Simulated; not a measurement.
# Mg2BiAu2: one candidate structure

Where does Mg2BiAu2 go from the start given, ThCr2Si2 type (I4/mmm, No. 139)?

Method: DFT PBE, scalar-relativistic, plane waves, PAW.

### 1 The system as given

Symmetry: I4/mmm, No. 139, tetragonal system. The conventional cell has a = 4.279 Å, b = 4.279 Å, c = 11.227 Å, α = 90.00°, β = 90.00°, γ = 90.00°. Mg (site symmetry -4m2) has 4 Au at 2.55 Å as nearest neighbours. Bi (site symmetry 4/mmm) is surrounded by 8 Au at 3.34 Å and 8 Mg at 3.53 Å. Around Au (site symmetry 4mm) lie 4 Mg at 2.55 Å and 1 Au at 2.83 Å.

As a file:

```cif
data_structure
_symmetry_space_group_name_H-M 'I4/mmm'
_symmetry_Int_Tables_number 139
_cell_length_a 4.2790
_cell_length_b 4.2790
_cell_length_c 11.2270
_cell_angle_alpha 90.000
_cell_angle_beta 90.000
_cell_angle_gamma 90.000
_cell_volume 205.56
loop_
_atom_site_label
_atom_site_type_symbol
_atom_site_symmetry_multiplicity
_atom_site_Wyckoff_symbol
_atom_site_fract_x
_atom_site_fract_y
_atom_site_fract_z
_atom_site_occupancy
Mg1 Mg 4 d 0.50000 0.00000 0.25000 1
Bi1 Bi 2 a 0.00000 0.00000 0.00000 1
Au1 Au 4 e 0.50000 0.50000 0.12600 1
```

### 2 Probe: one point at the start

File input.yaml:

```yaml
crystal:
  lattice:
    - [-2.1394922124, 2.1394922124, 5.6135191713]
    - [2.1394922124, -2.1394922124, 5.6135191713]
    - [2.1394922124, 2.1394922124, -5.6135191713]
  atoms:
    - { symbol: Mg, position: [0.25, 0.75, 0.5] }
    - { symbol: Mg, position: [0.75, 0.25, 0.5] }
    - { symbol: Bi, position: [0.0, 0.0, 0.0] }
    - { symbol: Au, position: [0.626, 0.626, 0.0] }
    - { symbol: Au, position: [0.374, 0.374, 0.0] }
basis:
  ecutwfc: 420
kpoints:
  mp_grid: { grid: [6, 6, 6] }
hamiltonian:
  xc: pbe
scf:
  occupations: { method: gaussian, width: 0.1 }
  lower_state_search: "off"
output:
  forces: true
  stress: true
  eigenvalues: true
```

The run is started by

```bash
$ dft run input.yaml --threads 1 --pin off --max-ram 2560MiB --backend cpu --events-out ev --progress --plain --runs-dir out
```

Output, cut to the lines that bear on the results:

```text
Warning: RAYON_NUM_THREADS=1 ignored (pool sized by the plan → 1); use --threads N
[...]
Pseudopotentials: kind: paw
Pseudopotential: Mg, paw, valence charge 10, recommended cutoff 420 eV (normal), Mg.paw
Pseudopotential: Bi, paw, valence charge 15, recommended cutoff 420 eV (normal), Bi.paw
Pseudopotential: Au, paw, valence charge 19, recommended cutoff 420 eV (normal), Au.paw
Functional definition: PBE
[...]
Crystal: 5 atoms, lattice volume = 102.782 Å³
Basis set: ecut = 420 eV, 2019 PW (Γ), FFT grids on a1+a3, a2+a3, a3, exchange–correlation on 60×60×90 points (8 copies of the dense FFT grid, shifted against one another)
Bands: 44, of which v1, the nominal top of the filled ones, is band 37 counted from 1 (36 counted from 0)
Symmetry: 16 space group operations
Space group: I4/mmm (ITA 139), of the structure as read, at distance tolerance 4.7e-5 Å
k-points: 30 of 216
[...]
SCF iter   1: F=—  HF=-42544.022570 eV  |F-HF|=—  |Δ(HF+E_count)|=         —  Δρ=3.40e-3  dr2=3.08e-2  ethr=1.77e-3  ⟨swp⟩=8.6  Hψ=5389  notcnv=0
[...]
SCF iter   7: F=-42544.017027 eV  HF=-42544.017027 eV  |F-HF|=2.61e-8  |Δ(HF+E_count)|=   8.06e-8  Δρ=7.95e-6  dr2=7.50e-8  ethr=1.37e-10  ⟨swp⟩=9.0  Hψ=6654  notcnv=0
[...]
SCF converged after 7 iterations
Free energy (F): -42544.017027 eV
[...]
E sigma→0 (E₀):  -42544.014655 eV
Entropy (-TS):   -0.004744 eV (-0.949 meV/atom)
Fermi energy:    12.998653 eV
[...]
--- Forces (eV/Å), atoms counted from 1 ---
  atom   1  Mg     0.00000000     0.00000000     0.00000000
  atom   2  Mg     0.00000000    -0.00000000     0.00000000
  atom   3  Bi     0.00000000     0.00000000     0.00000000
  atom   4  Au     0.00000000     0.00000000    -1.60550009
  atom   5  Au     0.00000000     0.00000000     1.60550009
[...]
--- Stress (GPa, compression-positive) ---
        9.388173      -0.000000       0.000000
       -0.000000       9.388173      -0.000000
        0.000000       0.000000       8.049200
  P = ⅓ Tr σ = 8.9418 GPa (89.418 kbar)
--- Band table (eV; the first three rows and the last of 30) ---
[...]
```

Run time: 7.9 s. Hardware: 1 thread of Arm Neoverse V1, shared host; peak memory 0.41 GiB.

The probe gives pressure 8.9 GPa, largest force 1.61 eV/Å, gap on this mesh none (metal). Stress or forces are large, so a loose relaxation on a coarse mesh comes first.

### 3 Rough relaxation on the coarse mesh

Changes to input.yaml since step 2:

```diff
@@ -24 +24,6 @@
   eigenvalues: true
+relax:
+  adjacent_minimum: "off"
+  f_tol: 0.04
+  max_steps: 70
+  cell: { stress_tol: 0.4 }
```

The run is started by

```bash
$ dft run input.yaml --threads 1 --pin off --max-ram 2560MiB --backend cpu --events-out ev --progress --plain --runs-dir out
```

Output:

```text
Warning: RAYON_NUM_THREADS=1 ignored (pool sized by the plan → 1); use --threads N
basis.fft_grid_basis auto: the FFT boxes are laid along the combinations [[1, 0, 1], [0, 1, 1], [0, 0, 1]] of the cell's own vectors, 4.279, 4.279 and 6.377 Å long. The dense box has 30×30×45 points. Along the cell's own vectors, as sized, it would have 45×45×45, 2.25 times as many. Of the 16 symmetry operations that the crystal satisfies within crystal.symmetry.tolerance (time reversal apart; of a slab, those that keep its plane) the dense box along the cell's own vectors carries 16, and the one as laid loses 12 of those. basis.fft_grid_basis: typed keeps the cell's own vectors: state it where this run's energies or levels are differenced outside the engine with another run's, or held beside a run that keeps those vectors.
Engine: dft, aarch64-unknown-linux-gnu
[... 5 set-up lines as earlier in the session ...]
  parameter kappa = 0.804
  parameter beta = 0.06672455060314922
  exchange = pbe_x(kappa = kappa, mu = beta*pi^2/3)
  correlation = pbe_c(beta = beta)
Crystal: 5 atoms, lattice volume = 102.782 Å³
Basis set: ecut = 420 eV, 2019 PW (Γ), FFT grids on a1+a3, a2+a3, a3, exchange–correlation on 60×60×90 points (8 copies of the dense FFT grid, shifted against one another)
Bands: 44, of which v1, the nominal top of the filled ones, is band 37 counted from 1 (36 counted from 0)
[... 2 set-up lines as earlier in the session ...]
k-points: 30 of 216
Non-local potential: Mg, projectors of the file, l = 0: 3, l = 1: 2, l = 2: 1
Non-local potential: Bi, projectors of the file, l = 0: 2, l = 1: 2, l = 2: 2, l = 3: 2
Non-local potential: Au, projectors of the file, l = 0: 3, l = 1: 2, l = 2: 2, l = 3: 1
PAW form: soft (Blöchl's): semilocal exchange-correlation on the pseudo side does not see the compensation charge
PAW one-centre angular grid: Mg, 110 points (default); XC on 64 Gauss nodes
PAW one-centre angular grid: Bi, 590 points (default); XC on 64 Gauss nodes
PAW one-centre angular grid: Au, 590 points (default); XC on 64 Gauss nodes
Initial density: superposition of atomic densities (neutral atoms: chi_scale 0, normalization atom), corrected by the library's trained network
Initial wavefunctions: pseudopotential atomic-orbital guess
Functional: x = pbe(κ = 0.804, μ = 0.2195149727645171), c = pbe(β = 0.06672455060314922)
SCF iter   1: F=—  HF=-42544.022570 eV  |F-HF|=—  |Δ(HF+E_count)|=         —  Δρ=3.40e-3  dr2=3.08e-2  ethr=1.77e-3  ⟨swp⟩=8.6  Hψ=5389  notcnv=0
preconditioner: auto → Kerker (q_TF=auto, 2.577 Å⁻¹)  [metal: Δε(μ)=0.097 eV  Ē_g=13.155 eV  σ=0.100 eV  W_gap=0.48  n_scr=32 (ndim 8)  ℏωp=23.5 eV  f_vac=0.000  D(μ)=0.94/eV (n_scr^D=2)]
SCF iter   2: F=—  HF=-42544.019736 eV  |F-HF|=—  |Δ(HF+E_count)|=   2.83e-3  Δρ=2.03e-3  dr2=1.16e-2  ethr=4.22e-5  ⟨swp⟩=2.0  Hψ=1784  notcnv=0  defer=3
SCF iter   3: F=—  HF=-42544.017253 eV  |F-HF|=—  |Δ(HF+E_count)|=   2.48e-3  Δρ=4.97e-4  dr2=1.09e-3  ethr=1.59e-5  ⟨swp⟩=2.0  Hψ=1436  notcnv=0  defer=3
SCF iter   4: F=—  HF=-42544.017029 eV  |F-HF|=—  |Δ(HF+E_count)|=   2.24e-4  Δρ=2.08e-4  dr2=6.70e-5  ethr=1.49e-6  ⟨swp⟩=2.2  Hψ=1778  notcnv=0  defer=3
SCF iter   5: F=—  HF=-42544.017028 eV  |F-HF|=—  |Δ(HF+E_count)|=   1.46e-6  Δρ=7.65e-5  dr2=8.74e-6  ethr=9.18e-8  ⟨swp⟩=2.3  Hψ=2138  notcnv=0  defer=3
SCF iter   6: F=—  HF=-42544.017026 eV  |F-HF|=—  |Δ(HF+E_count)|=   1.05e-6  Δρ=2.77e-5  dr2=1.02e-6  ethr=1.20e-8  ⟨swp⟩=2.0  Hψ=2293  notcnv=0  defer=3
SCF iter   7: F=-42544.017027 eV  HF=-42544.017027 eV  |F-HF|=2.60e-8  |Δ(HF+E_count)|=   8.03e-8  Δρ=7.95e-6  dr2=7.49e-8  ethr=1.37e-10  ⟨swp⟩=9.0  Hψ=6653  notcnv=0
SCF 1 converged in 7 iterations: F = -42544.017027 eV  dr2 = 7.49e-8
relax step   1: F+E_penalty+E_count = -42544.01702653 eV  Δ(F+E_penalty+E_count) = +0.000e0 eV  max|allowed force component| = 1.606e0 eV/Å  Δτ_max = 0.0000 Å  P = +8.942 GPa  Ω = 102.782 Å³  (7 SCF iters, dr2 threshold 1.00e-7 eV, accepted)
Crystal: 5 atoms, lattice volume = 112.901 Å³
Basis set: ecut = 420 eV, 2195 PW (Γ), FFT grids on a1+a3, a2+a3, a3, exchange–correlation on 60×60×90 points (8 copies of the dense FFT grid, shifted against one another)
Initial density: handed on by an earlier stage of this run
Initial wavefunctions: those handed on with the density
iter 1 solved again at ethr=4.49e-4 eV; its pass at ethr=3.10e-3 eV (dr2=3.28e-1 eV) is discarded
SCF iter   1: F=—  HF=-42544.531234 eV  |F-HF|=—  |Δ(HF+E_count)|=         —  Δρ=1.51e-2  dr2=3.38e-1  ethr=4.49e-4  ⟨swp⟩=1.1  Hψ=6240  notcnv=0
preconditioner: auto → Resta (q_TF=auto, 2.537 Å⁻¹)  ε∞=6.4  [insulator: Δε(μ)=0.119 eV  Ē_g=8.383 eV  σ=0.100 eV  W_gap=0.59  n_scr=32 (ndim 8)  ℏωp=19.5 eV  f_vac=0.000  D(μ)=1.13/eV (n_scr^D=2)  ε∞_Penn≈6.4]
SCF iter   2: F=—  HF=-42544.444781 eV  |F-HF|=—  |Δ(HF+E_count)|=   8.65e-2  Δρ=7.48e-3  dr2=5.51e-2  ethr=4.49e-4  ⟨swp⟩=2.0  Hψ=1954  notcnv=0
SCF iter   3: F=—  HF=-42544.428088 eV  |F-HF|=—  |Δ(HF+E_count)|=   1.67e-2  Δρ=2.36e-3  dr2=7.38e-3  ethr=7.55e-5  ⟨swp⟩=2.0  Hψ=1985  notcnv=0  defer=11
SCF iter   4: F=—  HF=-42544.425757 eV  |F-HF|=—  |Δ(HF+E_count)|=   2.33e-3  Δρ=3.93e-4  dr2=2.29e-4  ethr=1.01e-5  ⟨swp⟩=2.0  Hψ=1692  notcnv=0  defer=11
SCF iter   5: F=—  HF=-42544.425670 eV  |F-HF|=—  |Δ(HF+E_count)|=   8.69e-5  Δρ=1.10e-4  dr2=1.22e-5  ethr=3.13e-7  ⟨swp⟩=2.2  Hψ=1904  notcnv=0  defer=11
SCF iter   6: F=—  HF=-42544.425669 eV  |F-HF|=—  |Δ(HF+E_count)|=   7.91e-7  Δρ=2.58e-5  dr2=6.66e-7  ethr=1.67e-8  ⟨swp⟩=2.0  Hψ=2202  notcnv=0  defer=11
SCF iter   7: F=-42544.425669 eV  HF=-42544.425669 eV  |F-HF|=3.12e-9  |Δ(HF+E_count)|=   2.78e-7  Δρ=7.04e-6  dr2=6.63e-8  ethr=6.85e-10  ⟨swp⟩=9.1  Hψ=5710  notcnv=0
SCF 2 converged in 7 iterations: F = -42544.425669 eV  dr2 = 6.63e-8
relax step   2: F+E_penalty+E_count = -42544.42566856 eV  Δ(F+E_penalty+E_count) = -4.086e-1 eV  max|allowed force component| = 9.705e-2 eV/Å  Δτ_max = 0.0998 Å  P = +0.344 GPa  Ω = 112.901 Å³  energy of the carried Pulay correction = -2.069e-3 eV  (7 SCF iters, dr2 threshold 5.00e-7 eV, accepted)
Crystal: 5 atoms, lattice volume = 113.489 Å³
Basis set: ecut = 420 eV, 2243 PW (Γ), FFT grids on a1+a3, a2+a3, a3, exchange–correlation on 60×60×90 points (8 copies of the dense FFT grid, shifted against one another)
iter 1 solved again at ethr=1.89e-6 eV; its pass at ethr=3.10e-3 eV (dr2=1.38e-3 eV) is discarded
SCF iter   1: F=—  HF=-42544.433574 eV  |F-HF|=—  |Δ(HF+E_count)|=         —  Δρ=1.03e-3  dr2=1.39e-3  ethr=1.89e-6  ⟨swp⟩=1.8  Hψ=6772  notcnv=0
preconditioner: auto → Kerker (q_TF=auto, 2.535 Å⁻¹)  [metal: Δε(μ)=0.097 eV  Ē_g=8.148 eV  σ=0.100 eV  W_gap=0.47  n_scr=32 (ndim 8)  ℏωp=19.4 eV  f_vac=0.000  D(μ)=0.99/eV (n_scr^D=2)]
SCF iter   2: F=—  HF=-42544.433413 eV  |F-HF|=—  |Δ(HF+E_count)|=   1.61e-4  Δρ=5.80e-4  dr2=4.64e-4  ethr=1.89e-6  ⟨swp⟩=1.0  Hψ=1321  notcnv=0
SCF iter   3: F=—  HF=-42544.433395 eV  |F-HF|=—  |Δ(HF+E_count)|=   1.84e-5  Δρ=1.40e-4  dr2=5.97e-5  ethr=6.36e-7  ⟨swp⟩=2.1  Hψ=1786  notcnv=0
SCF iter   4: F=—  HF=-42544.433388 eV  |F-HF|=—  |Δ(HF+E_count)|=   6.67e-6  Δρ=5.59e-5  dr2=7.98e-6  ethr=8.17e-8  ⟨swp⟩=2.0  Hψ=1677  notcnv=0
SCF iter   5: F=-42544.433386 eV  HF=-42544.433387 eV  |F-HF|=1.55e-7  |Δ(HF+E_count)|=   1.39e-6  Δρ=1.46e-5  dr2=3.40e-7  ethr=6.85e-10  ⟨swp⟩=4.6  Hψ=5833  notcnv=0
SCF 3 converged in 5 iterations: F = -42544.433386 eV  dr2 = 3.40e-7
relax step   3: F+E_penalty+E_count = -42544.43338643 eV  Δ(F+E_penalty+E_count) = -7.718e-3 eV  max|allowed force component| = 6.932e-2 eV/Å  Δτ_max = 0.0031 Å  P = -0.152 GPa  Ω = 113.489 Å³  energy of the carried Pulay correction = -2.184e-3 eV  (5 SCF iters, dr2 threshold 5.00e-7 eV, accepted)
Crystal: 5 atoms, lattice volume = 113.112 Å³
Basis set: ecut = 420 eV, 2203 PW (Γ), FFT grids on a1+a3, a2+a3, a3, exchange–correlation on 60×60×90 points (8 copies of the dense FFT grid, shifted against one another)
iter 1 solved again at ethr=5.25e-6 eV; its pass at ethr=3.10e-3 eV (dr2=3.83e-3 eV) is discarded
SCF iter   1: F=—  HF=-42544.435401 eV  |F-HF|=—  |Δ(HF+E_count)|=         —  Δρ=1.31e-3  dr2=3.82e-3  ethr=5.25e-6  ⟨swp⟩=2.0  Hψ=6320  notcnv=0
preconditioner: auto → Kerker (q_TF=auto, 2.536 Å⁻¹)  [metal: Δε(μ)=0.084 eV  Ē_g=8.148 eV  σ=0.100 eV  W_gap=0.40  n_scr=32 (ndim 8)  ℏωp=19.4 eV  f_vac=0.000  D(μ)=1.01/eV (n_scr^D=2)]
SCF iter   2: F=—  HF=-42544.434727 eV  |F-HF|=—  |Δ(HF+E_count)|=   6.74e-4  Δρ=6.96e-4  dr2=1.16e-3  ethr=5.23e-6  ⟨swp⟩=1.2  Hψ=1325  notcnv=0
SCF iter   3: F=—  HF=-42544.434481 eV  |F-HF|=—  |Δ(HF+E_count)|=   2.46e-4  Δρ=9.29e-5  dr2=1.87e-5  ethr=1.59e-6  ⟨swp⟩=2.0  Hψ=1740  notcnv=0
SCF iter   4: F=—  HF=-42544.434514 eV  |F-HF|=—  |Δ(HF+E_count)|=   3.23e-5  Δρ=4.49e-5  dr2=5.34e-6  ethr=2.56e-8  ⟨swp⟩=2.0  Hψ=1924  notcnv=0
SCF iter   5: F=—  HF=-42544.434512 eV  |F-HF|=—  |Δ(HF+E_count)|=   1.12e-6  Δρ=1.53e-5  dr2=7.49e-7  ethr=7.32e-9  ⟨swp⟩=2.5  Hψ=1933  notcnv=0
SCF iter   6: F=-42544.434512 eV  HF=-42544.434512 eV  |F-HF|=1.97e-8  |Δ(HF+E_count)|=   1.04e-7  Δρ=4.57e-6  dr2=3.87e-8  ethr=4.11e-10  ⟨swp⟩=6.1  Hψ=5179  notcnv=0
SCF 4 converged in 6 iterations: F = -42544.434512 eV  dr2 = 3.87e-8
relax step   4: F+E_penalty+E_count = -42544.43451238 eV  Δ(F+E_penalty+E_count) = -1.126e-3 eV  max|allowed force component| = 1.114e-2 eV/Å  Δτ_max = 0.0092 Å  P = -0.010 GPa  Ω = 113.112 Å³  energy of the carried Pulay correction = -2.110e-3 eV  (6 SCF iters, dr2 threshold 3.00e-7 eV, accepted)
Initial wavefunctions: pseudopotential atomic-orbital guess (no wavefunctions were taken with the density)
iter 1 solved again at ethr=2.76e-7 eV; its pass at ethr=3.10e-3 eV (dr2=2.02e-4 eV) is discarded
SCF iter   1: F=—  HF=-42544.433710 eV  |F-HF|=—  |Δ(HF+E_count)|=         —  Δρ=5.86e-4  dr2=1.17e-5  ethr=2.76e-7  ⟨swp⟩=3.1  Hψ=8527  notcnv=0
preconditioner: auto → Kerker (q_TF=auto, 2.536 Å⁻¹)  [metal: Δε(μ)=0.092 eV  Ē_g=8.154 eV  σ=0.100 eV  W_gap=0.44  n_scr=32 (ndim 8)  ℏωp=19.4 eV  f_vac=0.000  D(μ)=1.01/eV (n_scr^D=2)]
SCF iter   2: F=—  HF=-42544.435705 eV  |F-HF|=—  |Δ(HF+E_count)|=   1.99e-3  Δρ=2.98e-4  dr2=3.02e-6  ethr=1.60e-8  ⟨swp⟩=2.1  Hψ=1791  notcnv=0
SCF iter   3: F=—  HF=-42544.436347 eV  |F-HF|=—  |Δ(HF+E_count)|=   6.42e-4  Δρ=1.46e-5  dr2=3.59e-8  ethr=4.14e-9  ⟨swp⟩=2.0  Hψ=1829  notcnv=0
SCF iter   4: F=-42544.436348 eV  HF=-42544.436348 eV  |F-HF|=7.35e-10  |Δ(HF+E_count)|=   1.23e-6  Δρ=1.41e-6  dr2=1.80e-9  ethr=4.38e-12  ⟨swp⟩=7.1  Hψ=6138  notcnv=0
SCF 5 converged in 4 iterations: F = -42544.436348 eV  dr2 = 1.80e-9
relax step   5: F+E_penalty+E_count = -42544.43634786 eV  Δ(F+E_penalty+E_count) = -1.835e-3 eV  max|allowed force component| = 1.061e-2 eV/Å  Δτ_max = 0.0000 Å  P = -0.018 GPa  Ω = 113.112 Å³  stress off target by 1.91e-2 GPa  SCF on the basis re-selected at this cell (its energy is not comparable with the rows above)  (4 SCF iters)
basis re-selected at this cell: Δ(F+E_penalty+E_count) = -1.835e-3 eV, ΔP = -0.007 GPa vs the last step (what re-selecting the basis moved, of the pressure what is left beyond the Pulay correction that the steps carried, after the strain that the cell walked since its last selection, with what the two solves' SCF thresholds leave and, on support functions, any second-order correction that the steps lacked; it is no measure of the basis error at this ecutwfc). This SCF's stress stands 1.91e-2 GPa from its target on what of the cell is left free (relax.cell.stress_tol is 4.00e-1 GPa) and its largest allowed force component is 1.06e-2 eV/Å (relax.f_tol is 4.00e-2 eV/Å): within both
SCF converged after 4 iterations
Free energy (F): -42544.436348 eV
Harris-Foulkes:  -42544.436348 eV  (|F-HF|=7.35e-10)
Internal energy: -42544.431278 eV  (E = F + TS)
E sigma→0 (E₀):  -42544.433813 eV
Entropy (-TS):   -0.005069 eV (-1.014 meV/atom)
Fermi energy:    11.474158 eV
--- Per-component energies (eV) ---
  E_band       = -1451.915620
  E_kinetic    = 1663.646179
  E_local      = -9414.897156  (includes V_loc(G=0)·N_el)
  E_nonlocal   = 894.056465
  E_hartree    = 3620.223071
  E_xc         = -666.620853
  E_vxc        = -771.127839  (∫ρ·V_xc dr)
  E_paw        = -30659.568254  (= ΣΔE_a)
  E_vpaw       = -1064.042191  (= ΣTr[D̂ρ^β])
  E_aug_tail   = 0.002391  (compensation charges beyond the density's cutoff)
  E_ewald      = -7981.273122
  E_smearing   = -0.005069  (= −TS)
  E_closure    = 0.000000  (closes the sum)
  Σ components = -42544.436348   (vs F -42544.436348, Δ=0.00e0)
--- Forces (eV/Å), atoms counted from 1 ---
  atom   1  Mg     0.00000000    -0.00000000     0.00000000
  atom   2  Mg    -0.00000000    -0.00000000    -0.00000000
  atom   3  Bi     0.00000000    -0.00000000    -0.00000000
  atom   4  Au     0.00000000     0.00000000     0.01061021
  atom   5  Au    -0.00000000     0.00000000    -0.01061021
  max |Σ_I F_I| component: 6.94e-18 eV/Å
--- Stress (GPa, compression-positive) ---
       -0.019117       0.000000       0.000000
        0.000000      -0.019117      -0.000000
        0.000000      -0.000000      -0.014348
  P = ⅓ Tr σ = -0.0175 GPa (-0.175 kbar)
--- Band table (eV; the first three rows and the last of 30) ---
  k-point 0: bands = ["-94.3539", "-94.3491", "-64.3073", "-64.3045", "-45.8690", "-45.7605", "-45.7605", "-45.7595", "-45.7509", "-45.7509", "-31.0691", "-31.0690", "-31.0690", "-31.0650", "-31.0483", "-31.0483", "-11.3019", "-11.2898", "-11.2762", "-11.2761", "-11.2761", "0.2577", "5.3976", "6.2582", "6.5182", "6.5182", "6.5912", "6.6761", "6.7727", "7.0904", "7.2231", "7.2231", "7.3899", "9.2129", "10.9257", "11.2184", "11.2184", "12.2096", "13.5773", "13.5773", "16.4767", "16.7220", "18.1167", "18.1167"]
  k-point 1: bands = ["-94.3539", "-94.3491", "-64.3070", "-64.3048", "-45.8690", "-45.7605", "-45.7605", "-45.7595", "-45.7509", "-45.7509", "-31.0696", "-31.0685", "-31.0654", "-31.0634", "-31.0540", "-31.0478", "-11.2971", "-11.2914", "-11.2774", "-11.2770", "-11.2744", "0.5007", "5.2260", "6.3040", "6.4166", "6.6075", "6.7917", "6.7942", "6.8763", "7.1121", "7.1715", "7.2211", "7.4205", "9.1695", "9.6493", "10.5923", "10.6507", "12.5602", "14.0506", "14.8773", "15.8643", "17.2121", "17.9746", "18.5649"]
  k-point 2: bands = ["-94.3539", "-94.3491", "-64.3062", "-64.3055", "-45.8690", "-45.7607", "-45.7607", "-45.7596", "-45.7510", "-45.7510", "-31.0708", "-31.0673", "-31.0663", "-31.0656", "-31.0522", "-31.0470", "-11.2952", "-11.2876", "-11.2790", "-11.2787", "-11.2710", "0.9500", "5.3967", "6.2146", "6.2876", "6.5233", "6.7092", "6.7881", "7.0270", "7.2938", "7.3177", "7.5114", "7.5497", "8.8771", "9.5254", "10.3444", "10.5903", "10.8376", "11.3445", "15.2826", "15.4049", "17.5408", "18.0315", "18.1808"]
  k-point 29: bands = ["-94.3539", "-94.3492", "-64.3073", "-64.3045", "-45.8689", "-45.7606", "-45.7606", "-45.7596", "-45.7507", "-45.7507", "-31.0691", "-31.0690", "-31.0690", "-31.0650", "-31.0483", "-31.0483", "-11.3019", "-11.2898", "-11.2761", "-11.2761", "-11.2761", "0.4012", "4.5896", "5.9031", "6.3185", "6.3185", "6.5017", "6.9579", "7.2038", "7.2698", "7.6186", "7.6186", "7.6664", "8.2976", "10.4720", "10.4720", "12.8239", "14.7927", "15.3630", "15.5629", "15.5629", "15.9725", "16.3863", "16.3863"]
--- Relaxed structure (4 steps of the walk, 4 accepted, 1 SCFs on fresh bases) ---
  F+E_penalty+E_count = -42544.43634786 eV   max|allowed force component| = 1.061e-2 eV/Å   (the final SCF, on the basis selected at the relaxed cell)
  cell:  # Å, volume = 113.1118 Å³
    - [-2.198392894094891, 2.198392894094891, 5.851095252637953]
    - [2.198392894094891, -2.198392894094891, 5.851095252637953]
    - [2.198392894094891, 2.198392894094891, -5.851095252637953]
  atoms:
    - { symbol: Mg, position: [0.25000000000000006, 0.7499999999999998, 0.4999999999999999] }
    - { symbol: Mg, position: [0.7499999999999998, 0.25000000000000006, 0.4999999999999999] }
    - { symbol: Bi, position: [-1.5451300895576125e-20, -1.5451300895575607e-20, 9.986381439817716e-35] }
    - { symbol: Au, position: [0.6165593403437107, 0.6165593403437107, 1.94145924633168e-34] }
    - { symbol: Au, position: [0.3834406596562894, 0.3834406596562894, 2.9527481220306124e-34] }
```

It took 42 s on 1 thread of Arm Neoverse V1, shared host; peak memory 0.44 GiB.

Step by step:

```csv
step,E - E(step 1) (eV/cell),largest force component (eV/Å),pressure (GPa),volume (Å³)
1,0.0000,1.6055,8.94,102.78
2,-0.4086,0.0971,0.34,112.90
3,-0.4164,0.0693,-0.15,113.49
4,-0.4175,0.0111,-0.01,113.11
5,-0.4193,0.0106,-0.02,113.11
```

Step 1 is the start. Step 5 repeats the geometry before it on a plane-wave basis chosen anew for that cell, so its energy need not be comparable with the rows above.

Lengths and angles in the start's conventional setting:

|  | before | after | change |
| --- | --- | --- | --- |
| a (Å) | 4.279 | 4.397 | +2.8 % |
| b (Å) | 4.279 | 4.397 | +2.8 % |
| c (Å) | 11.227 | 11.702 | +4.2 % |
| volume (Å³/atom) | 20.56 | 22.62 | +10.1 % |
| shortest distance (Å) | 2.553 | 2.697 | +5.6 % |
| space group (0.01 Å) | I4/mmm | I4/mmm | same |

Forces and stress were held to the start's 16 operations: a distortion of lower symmetry was not tested.

(Part 1 of 2 ends here.)
